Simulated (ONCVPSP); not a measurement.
**Copper: generating and testing an ONCV potential**

Aim: build the potential from the settings below, then test how well it stands in for the atom: other configurations, scattering, ghost states and the plane-wave cutoff that it needs.

Program: ONCVPSP 4.0.1.1 (patched build). Reference atom: PBE, scalar-relativistic, spherical and spin-unpolarised. All values are calculated.

### Step 1. The atom and the settings

The settings as typed:

```json
{
  "element": "copper (Cu, Z = 29)",
  "type": "optimised norm-conserving Vanderbilt (ONCV)",
  "frozen core": "[Ne]",
  "valence charge": "19",
  "reference configuration": "3s2 3p6 3d10 4s0.75 4p0.25",
  "partial waves": "3s+4s: rc 1.10 bohr, ncon 4, nbas 7, qcut 13.8 1/bohr, 2 projectors; 3p+4p: rc 1.40 bohr, ncon 4, nbas 8, qcut 7.7 1/bohr, 2 projectors; 3d: rc 1.10 bohr, ncon 5, nbas 9, qcut 15.6 1/bohr, local",
  "local potential": "the d channel",
  "core correction": "Teter function, fcfact 3.75, rcfact 1.15"
}
```

An earlier all-electron run gives the scale for the radii.

All-electron outer shells of the reference configuration (PBE, scalar-relativistic, ld1.x):

```json
{"shell": "2s", "level (eV)": "-1063.03", "outermost node (bohr)": "0.07", "outermost maximum (bohr)": "0.20"}
{"shell": "2p", "level (eV)": "-917.54", "outermost node (bohr)": "–", "outermost maximum (bohr)": "0.16"}
{"shell": "3s", "level (eV)": "-115.30", "outermost node (bohr)": "0.29", "outermost maximum (bohr)": "0.61"}
{"shell": "3p", "level (eV)": "-72.75", "outermost node (bohr)": "0.26", "outermost maximum (bohr)": "0.62"}
{"shell": "3d", "level (eV)": "-5.64", "outermost node (bohr)": "–", "outermost maximum (bohr)": "0.60"}
{"shell": "4s", "level (eV)": "-5.04", "outermost node (bohr)": "0.89", "outermost maximum (bohr)": "2.24"}
{"shell": "4p", "level (eV)": "-1.02", "outermost node (bohr)": "0.97", "outermost maximum (bohr)": "3.56"}
```

### Step 2. Generating the potential

Cu.dat reads:

```
# ATOM AND REFERENCE CONFIGURATION
# atsym  z   nc   nv     iexc    psfile
  Cu 29.00    3    5        4      upf
#
#   n    l    f
    1    0    2.00
    2    0    2.00
    2    1    6.00
    3    0    2.00
    3    1    6.00
    3    2   10.00
    4    0    0.75
    4    1    0.25
#
# PSEUDOPOTENTIAL AND OPTIMIZATION
# lmax
    2
#
#   l,   rc,      ep,       ncon, nbas, qcut
    0    1.10    0.00    4    7   13.80
    1    1.40    0.00    4    8    7.70
    2    1.10    0.00    5    9   15.60
#
# LOCAL POTENTIAL
# lloc, lpopt,  rc(5),   dvloc0
    2    5    1.10    0.00
#
# VANDERBILT-KLEINMAN-BYLANDER PROJECTORs
# l, nproj, debl
    0    2    0.80
    1    2    1.40
    2    0    0.70
#
# MODEL CORE CHARGE
# icmod, fcfact, rcfact
    3    3.75    1.15
#
# LOG DERIVATIVE ANALYSIS
# epsh1, epsh2, depsh
   -6.00    5.00    0.04
#
# OUTPUT GRID
# rlmax, drl
    6.00    0.01
#
# TEST CONFIGURATIONS
# ncnf
    4
# nvcnf
#   n    l    f
    5
    3    0    2.00
    3    1    6.00
    3    2   10.00
    4    0    1.00
    4    1    0.00
#
    5
    3    0    2.00
    3    1    6.00
    3    2   10.00
    4    0    0.00
    4    1    0.00
#
    5
    3    0    2.00
    3    1    6.00
    3    2    9.00
    4    0    0.00
    4    1    0.00
#
    5
    3    0    2.00
    3    1    5.00
    3    2   10.00
    4    0    1.00
    4    1    0.00
#
```

On the command line:

```
$ oncvpsp.x < Cu.dat > Cu.out
```

The output, Cu.out (without the consistency checks and plot data):

```text
ONCVPSP  (Optimized Norm-Conservinng Vanderbilt PSeudopotential)
scalar-relativistic version 4.0.1.1, modified

#   n    l    f        energy (Ha)
    1    0    2.00    -3.2529656E+02
    2    0    2.00    -3.9065817E+01
    2    1    6.00    -3.3718988E+01
    3    0    2.00    -4.2373485E+00
    3    1    6.00    -2.6734696E+00
    3    2   10.00    -2.0720347E-01
    4    0    0.75    -1.8521822E-01
    4    1    0.25    -3.7557355E-02

Reference configufation results
  iterations    46
  all-electron total energy (Ha)   -1.65481287D+03

Begin loop to  construct optimized pseudo wave functions
and semi-local pseudopoentials for all angular momenta

Calculating optimized projector #   1

 for l=   0

    Fraction of norm inside rc  0.915308
    Optimizing pswf for qcut=  13.82 a_B^-1,  ecut=  95.43 Ha
    Residual kinetic energy error=  1.19D-07 Ha

    Energy error per electron        Cutoff
         Ha          eV             Ha
         0.01000     0.27211       44.65
         0.00100     0.02721       58.03
         0.00010     0.00272       69.19
         0.00001     0.00027       78.95

Calculating optimized projector #   2

 for l=   0

    Fraction of norm inside rc  0.025907
    Optimizing pswf for qcut=  13.82 a_B^-1,  ecut=  95.43 Ha
    Residual kinetic energy error=  1.20D-08 Ha

    Energy error per electron        Cutoff
         Ha          eV             Ha
         0.01000     0.27211       26.73
         0.00100     0.02721       46.00
         0.00010     0.00272       60.37
         0.00001     0.00027       71.92

Calculating optimized projector #   1

 for l=   1

    Fraction of norm inside rc  0.962865
    Optimizing pswf for qcut=   7.71 a_B^-1,  ecut=  29.71 Ha
    Residual kinetic energy error=  1.03D-03 Ha

    Energy error per electron        Cutoff
         Ha          eV             Ha
         0.01000     0.27211       24.60
         0.00100     0.02721       30.59
         0.00010     0.00272       95.94
         0.00001     0.00027      115.85

Calculating optimized projector #   2

 for l=   1

    Fraction of norm inside rc  0.011155
    Optimizing pswf for qcut=   7.71 a_B^-1,  ecut=  29.71 Ha
    Residual kinetic energy error=  6.20D-05 Ha

    Energy error per electron        Cutoff
         Ha          eV             Ha
         0.01000     0.27211       14.56
         0.00100     0.02721       22.37
         0.00010     0.00272       28.64
         0.00001     0.00027       47.20

Calculating optimized projector #   1

 for l=   2

    Fraction of norm inside rc  0.657879
    Optimizing pswf for qcut=  15.60 a_B^-1,  ecut= 121.66 Ha
    Residual kinetic energy error=  1.47D-05 Ha

    Energy error per electron        Cutoff
         Ha          eV             Ha
         0.01000     0.27211       78.69
         0.00100     0.02721       93.34
         0.00010     0.00272      105.85
         0.00001     0.00027      238.32

Construct Vanderbilt / Kleinmman-Bylander projectors

B matrix Hermiticity error, ll=   0
   1   2    4.3393E-04

  Orthonormal projector coefficients  1.9792E+01 -1.7390E+01

B matrix Hermiticity error, ll=   1
   1   2    1.2714E-04

  Orthonormal projector coefficients  1.6551E+01 -3.2211E+00

Model core correction analysis
  based on d2Exc/dn_idn_j

d2excae - all-electron derivatives

   -4.335279D-02   -4.011277D-02   -2.763008D-02   -1.605788D-03
   -3.937787D-04
   -4.011295D-02   -3.845535D-02   -2.730910D-02   -1.950429D-03
   -4.525558D-04
   -2.763044D-02   -2.730932D-02   -2.472869D-02   -7.496440D-03
   -2.573853D-03
   -1.605614D-03   -1.950019D-03   -7.494574D-03   -3.541053D-02
   -2.397193D-02
   -3.937754D-04   -4.525201D-04   -2.572810D-03   -2.394248D-02
   -3.594274D-02

d2excps - pseudofunction derivatives with no core correction

   -4.498531D-02   -3.968192D-02   -3.075397D-02   -1.799777D-03
   -4.277980D-04
   -3.968203D-02   -3.794530D-02   -2.940348D-02   -1.884983D-03
   -4.388916D-04
   -3.075444D-02   -2.940364D-02   -2.631535D-02   -7.633616D-03
   -2.606509D-03
   -1.799452D-03   -1.884565D-03   -7.631544D-03   -3.541504D-02
   -2.397939D-02
   -4.277945D-04   -4.388546D-04   -2.600787D-03   -2.396185D-02
   -3.614773D-02

rms 2nd derivative error    1.170865E-03

rmatch, rhocmatch    0.3563   71.0400

Teter function model core charge with specified parameters

d2excps - pseudofunction derivatives with core correction

   -4.166644D-02   -3.850091D-02   -3.014494D-02   -1.621889D-03
   -4.060200D-04
   -3.850096D-02   -3.748459D-02   -2.912595D-02   -1.821398D-03
   -4.304247D-04
   -3.014517D-02   -2.912611D-02   -2.611688D-02   -7.601406D-03
   -2.601644D-03
   -1.621711D-03   -1.820979D-03   -7.599336D-03   -3.540554D-02
   -2.397823D-02
   -4.060155D-04   -4.303877D-04   -2.595922D-03   -2.396068D-02
   -3.614758D-02

rms 2nd derivative error    1.100193E-03

Pseudoatom total energy -193.883211

Diagnostic tests using Vanderbilt-Kleinman-Bylander pseudopotentials
  1 or more projectors used as specified by nproj input data

   l    rcore       rmatch      e in        delta e   norm test  slope test

   0   1.1036626   1.1371722  -4.2373485   0.0000150   1.0000870   1.0000822
   0   1.1036626   1.1371722  -0.1852182   0.0000074   1.0000740   1.0000611

   1   1.4020244   1.4445929  -2.6734696  -0.0000021   1.0002199   1.0002128
   1   1.4020244   1.4445929  -0.0375574   0.0000015   1.0000479   1.0000427

   2   1.1036626   1.1371722  -0.2072035  -0.0000022   0.9999760   0.9999838

 Testing for bound ghosts
   n   l    E NL Schr. Eq   E Basis Diag.   E Cutoff

       0                      -11.890419    155.68  WARNING - GHOST(-)
   1   0       -4.237333       -4.237294    155.68
   2   0       -0.185211        0.104421    155.68

   2   1       -2.673472       -2.673449    154.93
   3   1       -0.037556        0.191030    154.93

 Testing for highly-localized positive-energy ghosts
       l    <radius>/rc     E Basis Diag.   E Cutoff

Test configuration 0

   n   l     f        eae           eps        diff
   1   0  2.0000 -325.29655618
   2   0  2.0000  -39.06581687
   2   1  6.0000  -33.71898781
   3   0  2.0000   -4.23734846   -4.23733345    1.50D-05
   3   1  6.0000   -2.67346961   -2.67347175   -2.14D-06
   3   2 10.0000   -0.20720347   -0.20720566   -2.19D-06
   4   0  0.7500   -0.18521822   -0.18521080    7.42D-06
   4   1  0.2500   -0.03755736   -0.03755582    1.53D-06

    Total energies and differences
      AE_ref= -1.65481287D+03  AE_tst= -1.65481287D+03  dif=  0.00D+00
      PS_ref= -1.93883211D+02  PS_tst= -1.93883211D+02  dif= -1.99D-13
      PSP excitation error=  1.99D-13

Test configuration 1

   n   l     f        eae           eps        diff
   1   0  2.0000 -325.27451999
   2   0  2.0000  -39.04522397
   2   1  6.0000  -33.69828223
   3   0  2.0000   -4.21529237   -4.21564894   -3.57D-04
   3   1  6.0000   -2.65123870   -2.65147034   -2.32D-04
   3   2 10.0000   -0.18516466   -0.18543241   -2.68D-04
   4   0  1.0000   -0.16941097   -0.16950980   -9.88D-05

    Total energies and differences
      AE_ref= -1.65481287D+03  AE_tst= -1.65484922D+03  dif= -3.64D-02
      PS_ref= -1.93883211D+02  PS_tst= -1.93919734D+02  dif= -3.65D-02
      PSP excitation error=  1.71D-04

Test configuration 2

   n   l     f        eae           eps        diff
   1   0  2.0000 -325.59186900
   2   0  2.0000  -39.35290449
   2   1  6.0000  -34.00678728
   3   0  2.0000   -4.53200588   -4.53163031    3.76D-04
   3   1  6.0000   -2.96913099   -2.96953016   -3.99D-04
   3   2 10.0000   -0.50194273   -0.50205912   -1.16D-04

    Total energies and differences
      AE_ref= -1.65481287D+03  AE_tst= -1.65454971D+03  dif=  2.63D-01
      PS_ref= -1.93883211D+02  PS_tst= -1.93619847D+02  dif=  2.63D-01
      PSP excitation error= -2.03D-04

Test configuration 3

psatom: WARNING lschvkbb convergence error n,l,iter=   3   1   3
ea(ii),et,emin,emax -3.755582E-02 -4.131140E-02 -4.131140E-02 -4.131140E-02
run_config: WARNING for fully non-local PS atom, stg. 1
 WARNING no output for configuration 4

Test configuration 4

   n   l     f        eae           eps        diff
   1   0  2.0000 -326.01809516
   2   0  2.0000  -39.66522492
   2   1  6.0000  -34.33140229
   3   0  2.0000   -4.79498349   -4.79179126    3.19D-03
   3   1  5.0000   -3.22613340   -3.22045740    5.68D-03
   3   2 10.0000   -0.72294243   -0.72301180   -6.94D-05
   4   0  1.0000   -0.50316827   -0.50351241   -3.44D-04

    Total energies and differences
      AE_ref= -1.65481287D+03  AE_tst= -1.65192630D+03  dif=  2.89D+00
      PS_ref= -1.93883211D+02  PS_tst= -1.90998034D+02  dif=  2.89D+00
      PSP excitation error=  1.39D-03
```

Wall time 2.7 s (1 thread of AMD EPYC 9R45, shared host).

Partial waves on a coarse radial grid (AE all-electron, PS pseudo):

| r (bohr) | 3s AE | 3s PS |
| --- | --- | --- |
| 0.070 | -0.0317 | 0.1331 |
| 0.140 | -0.6701 | 0.2810 |
| 0.210 | -0.5602 | 0.4512 |
| 0.280 | -0.0636 | 0.6405 |
| 0.350 | 0.4758 | 0.8343 |
| 0.420 | 0.8997 | 1.0113 |
| 0.490 | 1.1685 | 1.1501 |
| 0.560 | 1.2981 | 1.2356 |
| 0.630 | 1.3214 | 1.2618 |
| 0.700 | 1.2734 | 1.2330 |
| 0.770 | 1.1826 | 1.1612 |
| 0.840 | 1.0698 | 1.0609 |
| 0.910 | 0.9494 | 0.9467 |
| 0.980 | 0.8305 | 0.8300 |
| 1.050 | 0.7185 | 0.7184 |
| 1.120 | 0.6162 | 0.6162 |
| 1.190 | 0.5249 | 0.5248 |
| 1.260 | 0.4446 | 0.4445 |
| 1.330 | 0.3748 | 0.3747 |
| 1.400 | 0.3148 | 0.3148 |
| 1.470 | 0.2636 | 0.2636 |
| 1.540 | 0.2201 | 0.2201 |
| 1.610 | 0.1834 | 0.1834 |
| 1.680 | 0.1525 | 0.1525 |
| 1.750 | 0.1266 | 0.1266 |
| 1.820 | 0.1049 | 0.1049 |

Densities times 4π (e/bohr³); a dash where the program caps the true core:

| r (bohr) | pseudo valence | true core | model core |
| --- | --- | --- | --- |
| 0.070 | 9.003 | – | 242.8 |
| 0.210 | 30.97 | – | 113.5 |
| 0.350 | 68.82 | 79.23 | 21.63 |
| 0.490 | 78.47 | 6.623 | 1.03 |
| 0.630 | 58.04 | 0.5131 | 0.001222 |
| 0.770 | 34.65 | 0.03912 | 0.0008254 |
| 0.910 | 18.88 | 0.003018 | 0.0002425 |
| 1.050 | 9.92 | 0.0002361 | 7.729e-06 |
| 1.190 | 5.335 | 1.877e-05 | 4.44e-06 |
| 1.330 | 3.057 | 1.563e-06 | 0 |
| 1.470 | 1.854 | 1e-07 | 0 |
| 1.610 | 1.18 | 0 | 0 |
| 1.750 | 0.7848 | 0 | 0 |

### Step 3. The configuration tests of the same run

1 test gave no usable energy difference (3s2 3p6 3d9 4s0 4p0).

Excitation and ionisation energies from 3s2 3p6 3d10 4s0.75 4p0.25, with the error of the potential.

| valence configuration | charge | ΔE all-electron (eV) | error AE − PS (meV) |
| --- | --- | --- | --- |
| 3s2 3p6 3d10 4s1 4p0 | 0 | -0.989 | +4.7 |
| 3s2 3p6 3d10 4s0 4p0 | +1 | 7.161 | -5.5 |
| 3s2 3p5 3d10 4s1 4p0 | +1 | 78.547 | +38 |

### Step 4. Logarithmic derivatives

Taken from the files of the generation run. The phase is arctan(r·R′/R) of the radial function R, unwrapped, with energies in Ha. A pole is an energy at which the radial function vanishes at the test radius. The pseudo phase is shifted by a multiple of π to meet the all-electron one at the reference energy. Levels narrower than the energy grid can be missing from the poles. The last column is the largest difference on the grid between −0.5 and +0.5 Ha.

| channel | radius (bohr) | reference (Ha) | poles AE | poles PS | window around the reference with phases within 0.05 rad (Ha) | largest difference near zero (rad) |
| --- | --- | --- | --- | --- | --- | --- |
| s | 1.12 | -0.19 | -3.07 | -3.07 | the whole range | 0.000 |
| p | 1.42 | -0.04 | -2.33 | -2.33 | the whole range | 0.000 |
| d | 1.12 | -0.21 | 1.29 | 1.37 | below 2.9 | 0.004 |

Phases (rad) along the scan:

```csv
E (Ha),d AE,d PS,s AE,s PS
-5.96,1.217,1.222,0.466,0.473
-5.40,1.190,1.196,-0.222,-0.217
-4.84,1.157,1.164,-0.923,-0.922
-4.28,1.115,1.123,-1.275,-1.275
-3.72,1.057,1.067,-1.452,-1.451
-3.16,0.975,0.988,-1.557,-1.557
-2.60,0.847,0.864,-1.631,-1.631
-2.04,0.627,0.649,-1.689,-1.689
-1.48,0.213,0.237,-1.740,-1.740
-0.92,-0.437,-0.426,-1.789,-1.789
-0.36,-0.982,-0.982,-1.839,-1.839
0.20,-1.285,-1.283,-1.895,-1.895
0.76,-1.459,-1.452,-1.960,-1.959
1.32,-1.576,-1.563,-2.041,-2.040
1.88,-1.668,-1.646,-2.147,-2.145
2.44,-1.750,-1.716,-2.296,-2.290
3.00,-1.835,-1.782,-2.511,-2.498
3.56,-1.932,-1.852,-2.820,-2.794
4.12,-2.057,-1.930,-3.211,-3.170
4.68,-2.237,-2.027,-3.591,-3.545
```

### Step 5. Convergence and ghost test

Read off the output, the cutoffs (Ha) at which the residual kinetic energy of the hardest occupied pseudo-wave falls to 1 and 0.1 mHa per electron: 93 Ha and 106 Ha.

The program's own ghost test: GHOST(-) flagged for s at -323.6 eV; no localised positive-energy state flagged.

Cutoff (Ha) at which the first wave of each channel reaches a given error (Ha per electron):

| error | s | p | d |
| --- | --- | --- | --- |
| 1.0e-02 | 44.7 | 24.6 | 78.7 |
| 3.2e-03 | 51.9 | 27.0 | 86.2 |
| 1.0e-03 | 58.0 | 30.6 | 93.3 |
| 3.2e-04 | 63.9 | 59.7 | 99.8 |
| 1.0e-04 | 69.2 | 95.9 | 105.8 |
| 3.2e-05 | 74.0 | 106.2 | 112.3 |
| 1.0e-05 | 79.0 | 115.8 | 238.3 |

### Step 6. Outcome

| quantity | value |
| --- | --- |
| cutoffs for 1 and 0.1 mHa per electron, occupied waves | 93 Ha and 106 Ha |
| bound ghosts | s at -323.55 eV |
| GHOST(+) flags | none at low energy |
| largest test error (AE − PS) | +38 meV, for 3s2 3p5 3d10 4s1 4p0 (1 test unsolved) |
| largest phase difference near zero energy, channels read | 0.004 rad |
| rms error of d²Exc/dn², without and with the model core | 1.17 and 1.10 mHa |

It has a bound ghost (s), a state that the atom doesn't have, and that rules the file out. The worst unpolarised test, 3s2 3p5 3d10 4s1 4p0, is off by 38 meV on 78.5 eV; by total energies transferability rates as fair where solved. That test lies far up in energy; among those under 40 eV, nearer to bonding, the largest error is 5.5 meV. Of the tests 1 gave no usable energy difference, which is a warning in itself. It counts as very hard, with 93 Ha needed at the looser tolerance. At the looser tolerance the 3d wave is the slowest; 3s needs 58 Ha. Near zero energy the phases of the channels with partial waves agree within 0.004 rad. All of this concerns the isolated atom, not yet a solid.
